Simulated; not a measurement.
# HfTeSe: what a guessed cell relaxes into, part 3 of 4

Aim: relax a trial structure of HfTeSe and see where it ends.

DFT PBE, scalar-relativistic, plane waves, PAW. Earlier steps stand in the parts before.

## (4) Another rough relaxation

The end of the coarse run is made exact in the group found at a tolerance of 0.06 Å and reduced to its primitive cell.

File input.yaml:

```yaml
crystal:
  lattice:
    - [4.4014154626, 0.0, 0.0]
    - [0.0, 4.4014154626, 0.0]
    - [0.0, 0.0, 7.4526811547]
  atoms:
    - { symbol: Hf, position: [0.0, 0.5, 0.2205543291] }
    - { symbol: Hf, position: [0.5, 0.0, 0.7794456709] }
    - { symbol: Te, position: [0.0, 0.5, 0.6244621528] }
    - { symbol: Te, position: [0.5, 0.0, 0.3755378472] }
    - { symbol: Se, position: [0.0, 0.0, 0.0] }
    - { symbol: Se, position: [0.5, 0.5, 0.0] }
basis:
  ecutwfc: 420
kpoints:
  mp_grid: { grid: [4, 4, 4] }
hamiltonian:
  xc: pbe
scf:
  occupations: { method: gaussian, width: 0.1 }
  lower_state_search: "off"
output:
  forces: true
  stress: true
  eigenvalues: true
relax:
  adjacent_minimum: "off"
  f_tol: 0.04
  max_steps: 70
  cell: { stress_tol: 0.4 }
```

The run is started by

```sh
$ dft run input.yaml --threads 1 --pin off --max-ram 2560MiB --backend cpu --events-out ev --progress --plain --runs-dir out
```

The program printed:

```text
Warning: RAYON_NUM_THREADS=1 ignored (pool sized by the plan → 1); use --threads N
Engine: dft, x86_64-unknown-linux-gnu
Pseudopotentials: kind: paw
Pseudopotential: Hf, paw, valence charge 26, recommended cutoff 420 eV (normal), Hf.paw
Pseudopotential: Te, paw, valence charge 16, recommended cutoff 420 eV (normal), Te.paw
Pseudopotential: Se, paw, valence charge 16, recommended cutoff 420 eV (normal), Se.paw
Functional definition: PBE
  parameter kappa = 0.804
  parameter beta = 0.06672455060314922
  exchange = pbe_x(kappa = kappa, mu = beta*pi^2/3)
  correlation = pbe_c(beta = beta)
Crystal: 6 atoms, lattice volume = 144.377 Å³
Basis set: ecut = 420 eV, 2857 PW (Γ), exchange–correlation on 60×60×100 points (8 copies of the dense FFT grid, shifted against one another)
Bands: 70, of which v1, the nominal top of the filled ones, is band 58 counted from 1 (57 counted from 0)
Symmetry: 16 space group operations
Space group: P4/nmm (ITA 129), of the structure as read, at distance tolerance 5.2e-5 Å
k-points: 18 of 64
Non-local potential: Hf, projectors of the file, l = 0: 3, l = 1: 2, l = 2: 2, l = 3: 3
Non-local potential: Te, projectors of the file, l = 0: 2, l = 1: 2, l = 2: 2, l = 3: 2
Non-local potential: Se, projectors of the file, l = 0: 2, l = 1: 2, l = 2: 3, l = 3: 1
PAW form: soft (Blöchl's): semilocal exchange-correlation on the pseudo side does not see the compensation charge
PAW one-centre angular grid: Hf, 590 points (default); XC on 64 Gauss nodes
PAW one-centre angular grid: Te, 590 points (default); XC on 64 Gauss nodes
PAW one-centre angular grid: Se, 590 points (default); XC on 64 Gauss nodes
Initial density: superposition of atomic densities (neutral atoms: chi_scale 0, normalization atom), corrected by the library's trained network
Initial wavefunctions: pseudopotential atomic-orbital guess
Functional: x = pbe(κ = 0.804, μ = 0.2195149727645171), c = pbe(β = 0.06672455060314922)
SCF iter   1: F=—  HF=-56345.631426 eV  |F-HF|=—  |Δ(HF+E_count)|=         —  Δρ=3.57e-3  dr2=1.75e-2  ethr=1.77e-3  ⟨swp⟩=6.0  Hψ=4212  notcnv=0
preconditioner: auto → Resta (q_TF=auto, 2.631 Å⁻¹)  ε∞=5.1  [insulator: Δε(μ)=0.508 eV  Ē_g=11.790 eV  σ=0.100 eV  W_gap=1.00  n_scr=46 (ndim 8)  ℏωp=23.9 eV  f_vac=0.002  D(μ)=0.00/eV (n_scr^D=0)  ε∞_Penn≈5.1]
SCF iter   2: F=—  HF=-56345.635629 eV  |F-HF|=—  |Δ(HF+E_count)|=   4.20e-3  Δρ=2.09e-3  dr2=5.49e-3  ethr=1.51e-5  ⟨swp⟩=2.0  Hψ=1768  notcnv=0
SCF iter   3: F=—  HF=-56345.638162 eV  |F-HF|=—  |Δ(HF+E_count)|=   2.53e-3  Δρ=3.35e-4  dr2=2.09e-4  ethr=4.74e-6  ⟨swp⟩=2.0  Hψ=1673  notcnv=0
SCF iter   4: F=—  HF=-56345.638208 eV  |F-HF|=—  |Δ(HF+E_count)|=   4.68e-5  Δρ=1.08e-4  dr2=1.66e-5  ethr=1.80e-7  ⟨swp⟩=2.0  Hψ=2172  notcnv=0
SCF iter   5: F=—  HF=-56345.638114 eV  |F-HF|=—  |Δ(HF+E_count)|=   9.41e-5  Δρ=5.78e-5  dr2=3.91e-6  ethr=1.43e-8  ⟨swp⟩=2.0  Hψ=2206  notcnv=0
SCF iter   6: F=—  HF=-56345.638116 eV  |F-HF|=—  |Δ(HF+E_count)|=   2.01e-6  Δρ=2.37e-5  dr2=8.03e-7  ethr=3.37e-9  ⟨swp⟩=2.0  Hψ=2207  notcnv=0
SCF iter   7: F=—  HF=-56345.638117 eV  |F-HF|=—  |Δ(HF+E_count)|=   4.59e-7  Δρ=8.28e-6  dr2=1.08e-7  ethr=6.92e-10  ⟨swp⟩=2.0  Hψ=2170  notcnv=0
SCF iter   8: F=-56345.638117 eV  HF=-56345.638117 eV  |F-HF|=3.47e-9  |Δ(HF+E_count)|=   9.18e-8  Δρ=2.51e-6  dr2=1.05e-8  ethr=8.62e-11  ⟨swp⟩=8.5  Hψ=5617  notcnv=0
SCF 1 converged in 8 iterations: F = -56345.638117 eV  dr2 = 1.05e-8
relax step   1: F+E_penalty+E_count = -56345.63811691 eV  Δ(F+E_penalty+E_count) = +0.000e0 eV  max|allowed force component| = 5.659e-2 eV/Å  Δτ_max = 0.0000 Å  P = +0.048 GPa  Ω = 144.377 Å³  (8 SCF iters, dr2 threshold 1.00e-7 eV, accepted)
Crystal: 6 atoms, lattice volume = 144.593 Å³
Basis set: ecut = 420 eV, 2873 PW (Γ), exchange–correlation on 60×60×100 points (8 copies of the dense FFT grid, shifted against one another)
Initial density: handed on by an earlier stage of this run
Initial wavefunctions: those handed on with the density
iter 1 solved again at ethr=2.08e-6 eV; its pass at ethr=3.10e-3 eV (dr2=2.41e-3 eV) is discarded
SCF iter   1: F=—  HF=-56345.639109 eV  |F-HF|=—  |Δ(HF+E_count)|=         —  Δρ=1.03e-3  dr2=2.66e-3  ethr=2.08e-6  ⟨swp⟩=2.2  Hψ=5127  notcnv=0
preconditioner: auto → Resta (q_TF=auto, 2.630 Å⁻¹)  ε∞=5.1  [insulator: Δε(μ)=0.484 eV  Ē_g=11.773 eV  σ=0.100 eV  W_gap=1.00  n_scr=38 (ndim 8)  ℏωp=23.9 eV  f_vac=0.003  D(μ)=0.00/eV (n_scr^D=0)  ε∞_Penn≈5.1]
SCF iter   2: F=—  HF=-56345.638622 eV  |F-HF|=—  |Δ(HF+E_count)|=   4.87e-4  Δρ=5.04e-4  dr2=5.80e-4  ethr=2.08e-6  ⟨swp⟩=2.0  Hψ=1356  notcnv=0
SCF iter   3: F=—  HF=-56345.638503 eV  |F-HF|=—  |Δ(HF+E_count)|=   1.19e-4  Δρ=1.03e-4  dr2=2.08e-5  ethr=5.00e-7  ⟨swp⟩=2.0  Hψ=1401  notcnv=0
SCF iter   4: F=—  HF=-56345.638413 eV  |F-HF|=—  |Δ(HF+E_count)|=   8.99e-5  Δρ=5.46e-5  dr2=3.52e-6  ethr=1.79e-8  ⟨swp⟩=2.0  Hψ=2304  notcnv=0
SCF iter   5: F=—  HF=-56345.638408 eV  |F-HF|=—  |Δ(HF+E_count)|=   4.82e-6  Δρ=1.92e-5  dr2=5.42e-7  ethr=3.04e-9  ⟨swp⟩=2.0  Hψ=2300  notcnv=0
SCF iter   6: F=-56345.638408 eV  HF=-56345.638408 eV  |F-HF|=3.12e-8  |Δ(HF+E_count)|=   6.50e-8  Δρ=5.12e-6  dr2=3.46e-8  ethr=1.73e-10  ⟨swp⟩=5.9  Hψ=5299  notcnv=0
SCF 2 converged in 6 iterations: F = -56345.638408 eV  dr2 = 3.46e-8
relax step   2: F+E_penalty+E_count = -56345.63840820 eV  Δ(F+E_penalty+E_count) = -2.913e-4 eV  max|allowed force component| = 9.857e-2 eV/Å  Δτ_max = 0.0088 Å  P = -0.077 GPa  Ω = 144.593 Å³  energy of the carried Pulay correction = -3.725e-5 eV  (6 SCF iters, dr2 threshold 2.00e-7 eV, accepted)
Crystal: 6 atoms, lattice volume = 144.567 Å³
iter 1 solved again at ethr=9.97e-7 eV; its pass at ethr=3.10e-3 eV (dr2=1.16e-3 eV) is discarded
SCF iter   1: F=—  HF=-56345.639512 eV  |F-HF|=—  |Δ(HF+E_count)|=         —  Δρ=6.84e-4  dr2=1.19e-3  ethr=9.97e-7  ⟨swp⟩=2.0  Hψ=4118  notcnv=0
preconditioner: auto → Resta (q_TF=auto, 2.630 Å⁻¹)  ε∞=5.1  [insulator: Δε(μ)=0.512 eV  Ē_g=11.781 eV  σ=0.100 eV  W_gap=1.00  n_scr=38 (ndim 8)  ℏωp=23.9 eV  f_vac=0.003  D(μ)=0.00/eV (n_scr^D=0)  ε∞_Penn≈5.1]
SCF iter   2: F=—  HF=-56345.639300 eV  |F-HF|=—  |Δ(HF+E_count)|=   2.13e-4  Δρ=3.11e-4  dr2=2.38e-4  ethr=9.97e-7  ⟨swp⟩=1.9  Hψ=1316  notcnv=0
SCF iter   3: F=—  HF=-56345.639153 eV  |F-HF|=—  |Δ(HF+E_count)|=   1.47e-4  Δρ=6.29e-5  dr2=5.39e-6  ethr=2.06e-7  ⟨swp⟩=2.0  Hψ=1806  notcnv=0
SCF iter   4: F=—  HF=-56345.639153 eV  |F-HF|=—  |Δ(HF+E_count)|=   1.24e-7  Δρ=2.10e-5  dr2=5.84e-7  ethr=4.64e-9  ⟨swp⟩=2.0  Hψ=2302  notcnv=0
iter 5 did not close the SCF: its close was put off for the readings that it lacked (scf_convergence_deferred on its scf_iter line)
SCF iter   5: F=-56345.639152 eV  HF=-56345.639152 eV  |F-HF|=2.74e-8  |Δ(HF+E_count)|=   7.77e-7  Δρ=7.99e-6  dr2=9.60e-8  ethr=5.04e-10  ⟨swp⟩=2.0  Hψ=2303  notcnv=0
SCF iter   6: F=-56345.639152 eV  HF=-56345.639152 eV  |F-HF|=6.37e-9  |Δ(HF+E_count)|=   2.56e-9  Δρ=2.69e-6  dr2=1.16e-8  ethr=8.27e-11  ⟨swp⟩=2.1  Hψ=4647  notcnv=0
SCF 3 converged in 6 iterations: F = -56345.639152 eV  dr2 = 1.16e-8
relax step   3: F+E_penalty+E_count = -56345.63915224 eV  Δ(F+E_penalty+E_count) = -7.440e-4 eV  max|allowed force component| = 8.292e-3 eV/Å  Δτ_max = 0.0068 Å  P = -0.015 GPa  Ω = 144.567 Å³  energy of the carried Pulay correction = -3.270e-5 eV  (6 SCF iters, dr2 threshold 6.00e-7 eV, accepted)
Initial wavefunctions: pseudopotential atomic-orbital guess (no wavefunctions were taken with the density)
iter 1 solved again at ethr=4.85e-8 eV; its pass at ethr=3.10e-3 eV (dr2=5.62e-5 eV) is discarded
SCF iter   1: F=—  HF=-56345.639061 eV  |F-HF|=—  |Δ(HF+E_count)|=         —  Δρ=1.35e-4  dr2=5.56e-7  ethr=4.85e-8  ⟨swp⟩=4.0  Hψ=8000  notcnv=0
preconditioner: auto → Resta (q_TF=auto, 2.630 Å⁻¹)  ε∞=5.1  [insulator: Δε(μ)=0.510 eV  Ē_g=11.779 eV  σ=0.100 eV  W_gap=1.00  n_scr=38 (ndim 8)  ℏωp=23.9 eV  f_vac=0.003  D(μ)=0.00/eV (n_scr^D=0)  ε∞_Penn≈5.1]
SCF iter   2: F=—  HF=-56345.639139 eV  |F-HF|=—  |Δ(HF+E_count)|=   7.76e-5  Δρ=6.84e-5  dr2=1.45e-7  ethr=4.79e-10  ⟨swp⟩=2.0  Hψ=1624  notcnv=0
SCF iter   3: F=—  HF=-56345.639196 eV  |F-HF|=—  |Δ(HF+E_count)|=   5.74e-5  Δρ=3.29e-6  dr2=3.44e-9  ethr=1.25e-10  ⟨swp⟩=2.0  Hψ=1621  notcnv=0
iter 4 did not close the SCF: its close was put off for the readings that it lacked (scf_convergence_deferred on its scf_iter line)
SCF iter   4: F=-56345.639196 eV  HF=-56345.639196 eV  |F-HF|=2.91e-10  |Δ(HF+E_count)|=   9.75e-8  Δρ=4.79e-7  dr2=3.97e-10  ethr=2.97e-12  ⟨swp⟩=2.5  Hψ=2344  notcnv=0
iter 5 did not close the SCF: its close was put off for the readings that it lacked (scf_convergence_deferred on its scf_iter line)
SCF iter   5: F=-56345.639196 eV  HF=-56345.639196 eV  |F-HF|=5.82e-11  |Δ(HF+E_count)|=  2.76e-10  Δρ=2.09e-7  dr2=8.82e-11  ethr=1.00e-12  ⟨swp⟩=1.0  Hψ=1260  notcnv=0
SCF iter   6: F=-56345.639196 eV  HF=-56345.639196 eV  |F-HF|=1.46e-11  |Δ(HF+E_count)|=  8.73e-11  Δρ=6.34e-8  dr2=4.08e-12  ethr=1.00e-12  ⟨swp⟩=3.6  Hψ=4110  notcnv=0
SCF 4 converged in 6 iterations: F = -56345.639196 eV  dr2 = 4.08e-12
relax step   4: F+E_penalty+E_count = -56345.63919643 eV  Δ(F+E_penalty+E_count) = -4.419e-5 eV  max|allowed force component| = 8.278e-3 eV/Å  Δτ_max = 0.0000 Å  P = -0.015 GPa  Ω = 144.567 Å³  stress off target by 2.28e-2 GPa  SCF on the basis re-selected at this cell (its energy is not comparable with the rows above)  (6 SCF iters)
basis re-selected at this cell: Δ(F+E_penalty+E_count) = -4.419e-5 eV, ΔP = -0.000 GPa vs the last step (what re-selecting the basis moved, of the pressure what is left beyond the Pulay correction that the steps carried, after the strain that the cell walked since its last selection, with what the two solves' SCF thresholds leave and, on support functions, any second-order correction that the steps lacked; it is no measure of the basis error at this ecutwfc). This SCF's stress stands 2.28e-2 GPa from its target on what of the cell is left free (relax.cell.stress_tol is 4.00e-1 GPa) and its largest allowed force component is 8.28e-3 eV/Å (relax.f_tol is 4.00e-2 eV/Å): within both
SCF converged after 6 iterations
Free energy (F): -56345.639196 eV
Harris-Foulkes:  -56345.639196 eV  (|F-HF|=1.46e-11)
Internal energy: -56345.639191 eV  (E = F + TS)
E sigma→0 (E₀):  -56345.639194 eV
Entropy (-TS):   -0.000006 eV (-0.001 meV/atom)
Fermi energy:    14.100219 eV
--- Per-component energies (eV) ---
  E_band       = -1248.015033
  E_kinetic    = 1441.489819
  E_local      = -18957.711629  (includes V_loc(G=0)·N_el)
  E_nonlocal   = -4302.154320
  E_hartree    = 9486.728701
  E_xc         = -1056.880386
  E_vxc        = -937.281781  (∫ρ·V_xc dr)
  E_paw        = -26998.165050  (= ΣΔE_a)
  E_vpaw       = 2534.187120  (= ΣTr[D̂ρ^β])
  E_aug_tail   = -0.001611  (compensation charges beyond the density's cutoff)
  E_ewald      = -15958.944714
  E_smearing   = -0.000006  (= −TS)
  E_closure    = -0.000000  (closes the sum)
  Σ components = -56345.639196   (vs F -56345.639196, Δ=0.00e0)
--- Forces (eV/Å), atoms counted from 1 ---
  atom   1  Hf     0.00000000     0.00000000     0.00745977
  atom   2  Hf    -0.00000000     0.00000000    -0.00745977
  atom   3  Te     0.00000000     0.00000000    -0.00827767
  atom   4  Te    -0.00000000     0.00000000     0.00827767
  atom   5  Se    -0.00000000     0.00000000     0.00000000
  atom   6  Se     0.00000000     0.00000000     0.00000000
  max |Σ_I F_I| component: 5.20e-18 eV/Å
--- Stress (GPa, compression-positive) ---
       -0.022793       0.000000      -0.000000
        0.000000      -0.022793      -0.000000
       -0.000000      -0.000000       0.000536
  P = ⅓ Tr σ = -0.0150 GPa (-0.150 kbar)
--- Band table (eV; the first three rows and the last of 18) ---
  k-point 0: bands = ["-49.2448", "-49.2446", "-33.8544", "-33.8540", "-33.8540", "-33.8519", "-33.8519", "-33.8500", "-33.8486", "-33.8473", "-33.8429", "-33.8361", "-22.7148", "-22.7102", "-22.7094", "-22.7094", "-22.7091", "-22.7043", "-22.7030", "-22.7030", "-22.6994", "-22.6986", "-17.8771", "-17.8771", "-17.8709", "-17.8709", "-17.8254", "-17.8023", "-0.8608", "0.7078", "0.7642", "0.7642", "0.7656", "0.7656", "0.7812", "0.7834", "0.7842", "0.7844", "0.7904", "0.7904", "0.7930", "0.7930", "0.7988", "1.8413", "2.1581", "3.3693", "8.4822", "8.6521", "8.6521", "10.1039", "10.7349", "10.9528", "10.9528", "12.5070", "12.5070", "12.7547", "13.6962", "13.6962", "14.3437", "14.3819", "14.6066", "15.0353", "15.1395", "16.5261", "16.5261", "17.3699", "17.7148", "18.2603", "18.4113", "18.4113"]
  k-point 1: bands = ["-49.2448", "-49.2446", "-33.8544", "-33.8540", "-33.8540", "-33.8519", "-33.8519", "-33.8500", "-33.8487", "-33.8473", "-33.8429", "-33.8361", "-22.7149", "-22.7102", "-22.7094", "-22.7094", "-22.7091", "-22.7043", "-22.7030", "-22.7030", "-22.6994", "-22.6986", "-17.8768", "-17.8768", "-17.8713", "-17.8713", "-17.8235", "-17.8041", "-0.8297", "0.7079", "0.7642", "0.7642", "0.7656", "0.7656", "0.7813", "0.7833", "0.7843", "0.7849", "0.7905", "0.7905", "0.7929", "0.7929", "0.7964", "1.8417", "1.9513", "3.6057", "8.3594", "8.6453", "8.6453", "10.0777", "10.8309", "10.8785", "10.8785", "12.5173", "12.7620", "12.7620", "13.6459", "13.6459", "14.4190", "14.5450", "14.5739", "14.9821", "15.5129", "16.4450", "16.4450", "17.5670", "17.5712", "17.7802", "17.7802", "18.2167"]
  k-point 2: bands = ["-49.2448", "-49.2446", "-33.8544", "-33.8540", "-33.8540", "-33.8519", "-33.8519", "-33.8500", "-33.8487", "-33.8473", "-33.8429", "-33.8361", "-22.7149", "-22.7102", "-22.7094", "-22.7094", "-22.7091", "-22.7043", "-22.7030", "-22.7030", "-22.6994", "-22.6986", "-17.8764", "-17.8764", "-17.8717", "-17.8717", "-17.8212", "-17.8063", "-0.7968", "0.7079", "0.7643", "0.7643", "0.7655", "0.7655", "0.7814", "0.7832", "0.7841", "0.7868", "0.7907", "0.7907", "0.7923", "0.7927", "0.7927", "1.7855", "1.8420", "3.8042", "8.2172", "8.6385", "8.6385", "10.0524", "10.8149", "10.8149", "11.2534", "11.8081", "13.1549", "13.1549", "13.4386", "13.4386", "14.4640", "14.7915", "14.8725", "14.9210", "16.1526", "16.4947", "16.4947", "16.9880", "17.1759", "17.1759", "17.7345", "17.7968"]
  k-point 17: bands = ["-49.2445", "-49.2445", "-33.8539", "-33.8539", "-33.8533", "-33.8533", "-33.8516", "-33.8516", "-33.8451", "-33.8451", "-33.8413", "-33.8413", "-22.7120", "-22.7120", "-22.7103", "-22.7103", "-22.7044", "-22.7044", "-22.7026", "-22.7026", "-22.7003", "-22.7003", "-17.8940", "-17.8940", "-17.8838", "-17.8838", "-17.8086", "-17.8086", "0.5338", "0.5338", "0.7650", "0.7650", "0.7781", "0.7781", "0.7804", "0.7804", "0.7860", "0.7860", "0.7893", "0.7893", "0.7916", "0.7916", "0.8680", "0.8680", "3.1035", "3.1035", "7.2804", "7.2804", "8.8828", "8.8828", "10.6802", "10.6802", "11.7499", "11.7499", "12.0542", "12.0542", "13.3560", "13.3560", "14.5792", "14.5792", "15.7367", "15.7367", "16.6210", "16.6210", "17.4820", "17.4820", "17.5174", "17.5174", "18.1177", "18.1177"]
--- Relaxed structure (3 steps of the walk, 3 accepted, 1 SCFs on fresh bases) ---
  F+E_penalty+E_count = -56345.63919643 eV   max|allowed force component| = 8.278e-3 eV/Å   (the final SCF, on the basis selected at the relaxed cell)
  cell:  # Å, volume = 144.5668 Å³
    - [4.411927187189719, -1.4138667452662327e-34, 0.0]
    - [-1.4138667452662327e-34, 4.411927187189719, 0.0]
    - [0.0, 0.0, 7.4269740927731345]
  atoms:
    - { symbol: Hf, position: [-8.546300513083771e-37, 0.49999999999999994, 0.22082135720921123] }
    - { symbol: Hf, position: [0.49999999999999994, 2.8487668376944746e-38, 0.7791786427907889] }
    - { symbol: Te, position: [-5.127780307850241e-37, 0.49999999999999994, 0.6244443423652745] }
    - { symbol: Te, position: [0.49999999999999994, 2.8487668376944746e-38, 0.3755556576347255] }
    - { symbol: Se, position: [8.546300513083764e-37, 2.848766837694588e-38, 5.168421684517275e-35] }
    - { symbol: Se, position: [0.49999999999999994, 0.49999999999999994, 1.5505265053551823e-34] }
```

Wall time 2 min (1 thread of Intel Xeon at 2.50GHz (Skylake/Cascade Lake), shared host); peak memory 0.54 GiB.

The steps of the relaxation:

| step | E - E(step 1) (eV/cell) | largest force component (eV/Å) | pressure (GPa) | volume (Å³) |
| --- | --- | --- | --- | --- |
| 1 | 0.0000 | 0.0566 | 0.05 | 144.38 |
| 2 | -0.0003 | 0.0986 | -0.08 | 144.59 |
| 3 | -0.0010 | 0.0083 | -0.01 | 144.57 |
| 4 | -0.0011 | 0.0083 | -0.02 | 144.57 |

Step 1 is the start. Step 4 repeats the geometry before it on a plane-wave basis chosen anew for that cell, so its energy need not be comparable with the rows above.

|  | before | after | change |
| --- | --- | --- | --- |
| a (Å) | 4.401 | 4.412 | +0.2 % |
| b (Å) | 4.401 | 4.412 | +0.2 % |
| c (Å) | 7.453 | 7.427 | -0.3 % |
| volume (Å³/atom) | 24.06 | 24.09 | +0.1 % |
| shortest distance (Å) | 2.747 | 2.749 | +0.1 % |
| space group (0.01 Å) | P4/nmm | P4/nmm | same |

The run keeps the 16 symmetry operations of the start, so it could not have lowered the symmetry.

(Part 3 of 4 ends here.)
